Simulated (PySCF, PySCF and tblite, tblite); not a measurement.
# PhOCF2H (C7H6F2O): conformers and averaged spectra

Aim: find the conformers of PhOCF2H (C7H6F2O) (`FC(F)Oc1ccccc1`), weigh them, and average their properties.

Programs: PySCF 2.14.0 with density-fitted response routines of our own, and tblite 0.8.0. All values are computed, except where a source is named. Atoms count from 0 throughout.

## 1. The molecule as given

16 atoms, charge 0, multiplicity 1; geometry from: MMFF94s geometry.

Bonds of the start (Å): C1–F2 1.36, C1–H10 1.10, C1–O3 1.42, C4–C5 1.40, C4–C9 1.40, C5–C6 1.39, C5–H11 1.09, C6–C7 1.39, C6–H12 1.09, C7–C8 1.39, C7–H13 1.09, C8–C9 1.39, C8–H14 1.10, C9–H15 1.09, F0–C1 1.34, O3–C4 1.36.

## 2. GFN2-xTB relaxation, conformer 1

Job settings and geometry (Å):

```
{"job": {"xc": "GFN2-xTB", "basis": "xTB", "kind": "relax"}, "charge": 0, "multiplicity": 1}
F      2.688000     0.805000    -1.034700
C      2.708100    -0.162600    -0.103500
F      2.737900     0.414300     1.131500
O      1.574500    -1.001300    -0.228200
C      0.335500    -0.450000    -0.082800
C     -0.730100    -1.349300    -0.231100
C     -2.047100    -0.912100    -0.123900
C     -2.312800     0.432100     0.132500
C     -1.262800     1.328200     0.268500
C      0.052800     0.894700     0.163000
H      3.622100    -0.758000    -0.222500
H     -0.525200    -2.402000    -0.420900
H     -2.868000    -1.624000    -0.219600
H     -3.342700     0.769000     0.210800
H     -1.479900     2.389300     0.463400
H      0.842000     1.635500     0.286100
```

Command:

```console
> OMP_NUM_THREADS=1 python ens_run.py task.json out
```

One launch serves the whole session.

The log of the run:

```text
step      E/eV     max force
  0    -859.11900    2.657
  1    -859.24913    0.647
  2    -859.26442    0.406
  3    -859.27064    0.301
  4    -859.27772    0.198
  5    -859.27905    0.174
  6    -859.28124    0.126
  7    -859.28252    0.085
  8    -859.28322    0.051
  9    -859.28350    0.043
 10    -859.28374    0.045
 11    -859.28401    0.041
 12    -859.28424    0.040
 13    -859.28424    0.040
 14    -859.28435    0.031
 15    -859.28451    0.035
 16    -859.28461    0.037
 17    -859.28481    0.035
 18    -859.28494    0.037
 19    -859.28509    0.032
 20    -859.28524    0.031
 21    -859.28540    0.031
 22    -859.28553    0.031
 23    -859.28562    0.038
 24    -859.28569    0.032
 25    -859.28575    0.021
 26    -859.28579    0.016
 27    -859.28581    0.016
 28    -859.28583    0.012
 29    -859.28584    0.006
 30    -859.28584    0.004
```

Gain 0.167 eV; displacement 0.04 Å root mean square.

GFN2-xTB relaxation, conformer 2:

Job settings and geometry (Å):

```
{"job": {"xc": "GFN2-xTB", "basis": "xTB", "kind": "relax"}, "charge": 0, "multiplicity": 1}
F      3.846200    -0.312900     0.511200
C      2.636100     0.279900     0.240300
F      2.814000     0.992700    -0.883300
O      1.704700    -0.755000     0.005900
C      0.390400    -0.391400    -0.029100
C     -0.526300    -1.437400     0.116800
C     -1.894400    -1.189600     0.083700
C     -2.358800     0.107700    -0.106700
C     -1.456000     1.146400    -0.282800
C     -0.088700     0.904300    -0.246600
H      2.371800     0.923100     1.089800
H     -0.164000    -2.454700     0.271600
H     -2.600700    -2.012700     0.223500
H     -3.430200     0.295100    -0.143400
H     -1.831600     2.167300    -0.453500
H      0.580100     1.746100    -0.408600
```

The log of the run:

```text
step      E/eV     max force
  0    -859.01178    2.195
  1    -859.12301    0.453
  2    -859.13638    0.306
  3    -859.14326    0.271
  4    -859.14798    0.160
  5    -859.14973    0.141
  6    -859.15123    0.110
  7    -859.15252    0.113
  8    -859.15342    0.071
  9    -859.15380    0.053
 10    -859.15405    0.048
 11    -859.15432    0.061
 12    -859.15460    0.055
 13    -859.15480    0.036
 14    -859.15480    0.036
 15    -859.15490    0.032
 16    -859.15518    0.042
 17    -859.15527    0.038
 18    -859.15546    0.036
 19    -859.15562    0.035
 20    -859.15582    0.037
 21    -859.15603    0.038
 22    -859.15625    0.052
 23    -859.15648    0.066
 24    -859.15670    0.062
 25    -859.15691    0.044
 26    -859.15710    0.036
 27    -859.15728    0.033
 28    -859.15743    0.037
 29    -859.15753    0.031
 30    -859.15759    0.017
 31    -859.15763    0.015
 32    -859.15766    0.013
 33    -859.15769    0.015
 34    -859.15774    0.018
 35    -859.15780    0.021
 36    -859.15789    0.023
 37    -859.15799    0.023
 38    -859.15806    0.020
 39    -859.15811    0.016
 40    -859.15814    0.013
 41    -859.15817    0.011
 42    -859.15819    0.012
 43    -859.15820    0.011
 44    -859.15822    0.008
 45    -859.15822    0.007
 46    -859.15823    0.007
 47    -859.15824    0.006
 48    -859.15824    0.006
 49    -859.15824    0.006
 50    -859.15825    0.007
 51    -859.15826    0.009
 52    -859.15827    0.008
 53    -859.15827    0.006
 54    -859.15828    0.005
 55    -859.15828    0.004
```

Gain 0.146 eV; displacement 0.06 Å root mean square.

## 3. Shieldings, conformer 1: mPW1PW91/pcSseg-1 in dimethylsulfoxide

Job settings and geometry (Å):

```
{"job": {"xc": "mPW1PW91", "basis": "pcSseg-1", "solvent": "dimethylsulfoxide", "kind": "nmr", "pop": true}, "charge": 0, "multiplicity": 1}
F      2.722917     0.808542    -1.012617
C      2.675258    -0.196451    -0.099267
F      2.775772     0.423498     1.105790
O      1.593501    -0.965272    -0.212032
C      0.306288    -0.421458    -0.083624
C     -0.728401    -1.337248    -0.225589
C     -2.037721    -0.911262    -0.118567
C     -2.317472     0.423274     0.129788
C     -1.280495     1.326178     0.269670
C      0.039112     0.913557     0.164354
H      3.570845    -0.823168    -0.235604
H     -0.484481    -2.369499    -0.417991
H     -2.840925    -1.623694    -0.229712
H     -3.340764     0.755845     0.213724
H     -1.489593     2.367188     0.463242
H      0.828559     1.638914     0.277024
```

The log of the run:

```text
coarse grid: 14584 points
cycle   1  E = -544.8683678884  dE =  1.904e+00  |g| = 8.742e-01  |ddm| = 3.911e+00
cycle   2  E = -544.7814781395  dE =  8.689e-02  |g| = 1.166e+00  |ddm| = 1.141e+00
cycle   3  E = -545.0022475708  dE = -2.208e-01  |g| = 6.939e-02  |ddm| = 6.361e-01
cycle   4  E = -545.0029502534  dE = -7.027e-04  |g| = 4.140e-02  |ddm| = 8.341e-02
cycle   5  E = -545.0033310519  dE = -3.808e-04  |g| = 9.914e-03  |ddm| = 3.859e-02
cycle   6  E = -545.0033522918  dE = -2.124e-05  |g| = 3.192e-03  |ddm| = 1.005e-02
cycle   7  E = -545.0033547553  dE = -2.464e-06  |g| = 4.036e-04  |ddm| = 2.924e-03
final grid: 145104 points
cycle   8  E = -545.0871038751  dE = -4.922e-05  |g| = 7.495e-03  |ddm| = 5.314e-02
cycle   9  E = -545.0870962669  dE =  7.608e-06  |g| = 1.014e-02  |ddm| = 1.238e-02
cycle  10  E = -545.0871149037  dE = -1.864e-05  |g| = 9.452e-04  |ddm| = 6.787e-03
cycle  11  E = -545.0871150777  dE = -1.740e-07  |g| = 2.642e-04  |ddm| = 8.792e-04
cycle  12  E = -545.0871150879  dE = -1.018e-08  |g| = 1.015e-04  |ddm| = 2.192e-04
cycle  13  E = -545.0871150895  dE = -1.605e-09  |g| = 1.977e-05  |ddm| = 6.930e-05
cycle  14  E = -545.0871150896  dE = -7.731e-11  |g| = 6.016e-06  |ddm| = 1.980e-05
converged SCF energy = -545.0871150896

GIAO shielding tensors (ppm)
atom      isotropic    diamagn.    paramagn.     s11        s22        s33       span
  0 F      277.760     475.518    -197.758    168.758    312.761    351.763    183.005
  1 C       63.711     231.212    -167.500     49.713     69.259     72.162     22.449
  2 F      277.696     475.509    -197.812    168.639    312.668    351.782    183.143
  3 O      168.131     398.647    -230.515    118.644    175.253    210.497     91.853
  4 C       28.250     257.457    -229.207    -65.732     42.769    107.713    173.445
  5 C       61.479     251.839    -190.360    -29.431     45.091    168.776    198.207
  6 C       49.481     253.052    -203.571    -60.153     31.181    177.416    237.568
  7 C       55.556     253.638    -198.082    -53.066     38.473    181.261    234.327
  8 C       50.443     253.392    -202.948    -59.144     33.212    177.262    236.406
  9 C       64.076     256.746    -192.670    -20.616     40.847    171.998    192.615
 10 H       24.547      23.737       0.810     20.908     22.530     30.202      9.295
 11 H       24.149      30.986      -6.837     20.122     24.049     28.276      8.154
 12 H       23.771      29.617      -5.846     20.300     24.504     26.509      6.209
 13 H       24.072      29.698      -5.626     20.724     24.987     26.504      5.780
 14 H       23.859      30.534      -6.674     20.260     24.323     26.995      6.736
 15 H       23.825      32.824      -8.999     18.490     23.131     29.855     11.366
```

It took 66 s on 1 thread of AMD EPYC 7R43, shared host; peak memory 0.99 GiB.

In short: HOMO -7.24 eV, LUMO -0.46 eV; dipole 1.32 D.

Orbitals, density, ELF and potential are computed afterwards from the orbital file.

Frontier orbitals at mPW1PW91/pcSseg-1, with the share of their density that lies nearest to each atom:

```csv
orbital,energy (eV),lies on
HOMO,-7.24,"C4, C7 about 24 % each; O3 12 %; C5 11 %"
LUMO,-0.46,4 C atoms about 18 % each
```

ELF in a plane through or near 14 of the atoms.

Ten even steps from '0' (0.00) to '9' (1.00):
```
0000000000000000000000000000
0000000000000000000000000000
0000000000000000000000000000
0000000000000699400000000000
0000000000001999900364000000
0000000003400999802999500000
0000684017850386547999800000
0001999317871548464999500000
0005999957284396725541000000
0001899346652241069842200000
0000013223127972041089970000
0000000110036238585499990000
0000000000099658425279970000
0000000000399835685003410000
0000000000499404999300000000
0000000000043004999500000000
0000000000000001797100000000
0000000000000000000000000000
0000000000000000000000000000
0000000000000000000000000000
```
The map spans 12.4 Å across and 10.0 Å up, centred on the molecule. Atoms in the plane (x, y in Å): C1 (-2.7, 0.2), O3 (-1.6, 1.0), C4 (-0.3, 0.4), C5 (0.7, 1.4), C6 (2.0, 1.0), C7 (2.3, -0.4), C8 (1.3, -1.3), C9 (0.0, -0.9), H10 (-3.6, 0.8), H11 (0.4, 2.4), H12 (2.8, 1.7), H13 (3.4, -0.7), H14 (1.5, -2.4), H15 (-0.8, -1.7).

log10 of the density (e/Å³) in the same plane.

Ten even steps from '0' (-4.0) to '9' (2.3):
```
0000000000000000000000000000
0000000000000000000000000000
0000000000000111100000000000
0000000000012333321111000000
0000000112223455433333210000
0000112233434566544444310000
0001333345554566655665320000
0002445556765569766665320000
0012466667976666667654320000
0012456786666865566654431000
0002345666556665567765432000
0001234555456876666666542000
0000234444466666766555431000
0000123333456656665443321000
0000001122344445665432110000
0000000001233334554321000000
0000000000011122333210000000
0000000000000001111100000000
0000000000000000000000000000
0000000000000000000000000000
```
The map spans 12.4 Å across and 10.0 Å up, centred on the molecule. Atoms in the plane (x, y in Å): C1 (-2.7, 0.2), O3 (-1.6, 1.0), C4 (-0.3, 0.4), C5 (0.7, 1.4), C6 (2.0, 1.0), C7 (2.3, -0.4), C8 (1.3, -1.3), C9 (0.0, -0.9), H10 (-3.6, 0.8), H11 (0.4, 2.4), H12 (2.8, 1.7), H13 (3.4, -0.7), H14 (1.5, -2.4), H15 (-0.8, -1.7).

On the surface of density 0.002 e/bohr³ the electrostatic potential runs from -0.80 V near F0 to 1.50 V near H10.

## 4. Single-point energy, conformer 1: PBE0/def2-SVP in dimethylsulfoxide

Changed since step 3:

```diff
@@ -1,2 +1,2 @@
-{"job": {"xc": "mPW1PW91", "basis": "pcSseg-1", "solvent": "dimethylsulfoxide", "kind": "nmr", "pop": true}, "charge": 0, "multiplicity": 1}
+{"job": {"xc": "PBE0", "basis": "def2-SVP", "solvent": "dimethylsulfoxide", "kind": "sp"}, "charge": 0, "multiplicity": 1}
 F      2.722917     0.808542    -1.012617
```

The log of the run:

```text
coarse grid: 14584 points
cycle   1  E = -544.0647821740  dE =  1.821e+00  |g| = 8.543e-01  |ddm| = 4.968e+00
cycle   2  E = -543.9791745255  dE =  8.561e-02  |g| = 1.121e+00  |ddm| = 1.443e+00
cycle   3  E = -544.1995082980  dE = -2.203e-01  |g| = 6.724e-02  |ddm| = 8.182e-01
cycle   4  E = -544.2002188331  dE = -7.105e-04  |g| = 3.931e-02  |ddm| = 9.885e-02
cycle   5  E = -544.2005805010  dE = -3.617e-04  |g| = 9.261e-03  |ddm| = 4.433e-02
cycle   6  E = -544.2006004383  dE = -1.994e-05  |g| = 2.758e-03  |ddm| = 1.156e-02
cycle   7  E = -544.2006023482  dE = -1.910e-06  |g| = 3.727e-04  |ddm| = 3.096e-03
final grid: 145104 points
cycle   8  E = -544.2830097233  dE = -4.081e-05  |g| = 9.821e-03  |ddm| = 5.603e-02
cycle   9  E = -544.2829971421  dE =  1.258e-05  |g| = 1.306e-02  |ddm| = 1.910e-02
cycle  10  E = -544.2830301310  dE = -3.299e-05  |g| = 1.157e-03  |ddm| = 1.048e-02
cycle  11  E = -544.2830304184  dE = -2.873e-07  |g| = 2.716e-04  |ddm| = 1.252e-03
cycle  12  E = -544.2830304302  dE = -1.181e-08  |g| = 9.463e-05  |ddm| = 2.949e-04
cycle  13  E = -544.2830304318  dE = -1.587e-09  |g| = 2.120e-05  |ddm| = 9.104e-05
cycle  14  E = -544.2830304319  dE = -9.504e-11  |g| = 6.919e-06  |ddm| = 2.926e-05
converged SCF energy = -544.2830304319
```

Wall time 18 s (1 thread of AMD EPYC 7R43, shared host); peak memory 0.75 GiB.

In short: HOMO -7.14 eV, LUMO -0.32 eV; dipole 1.25 D.

[end of part 1 of 2]
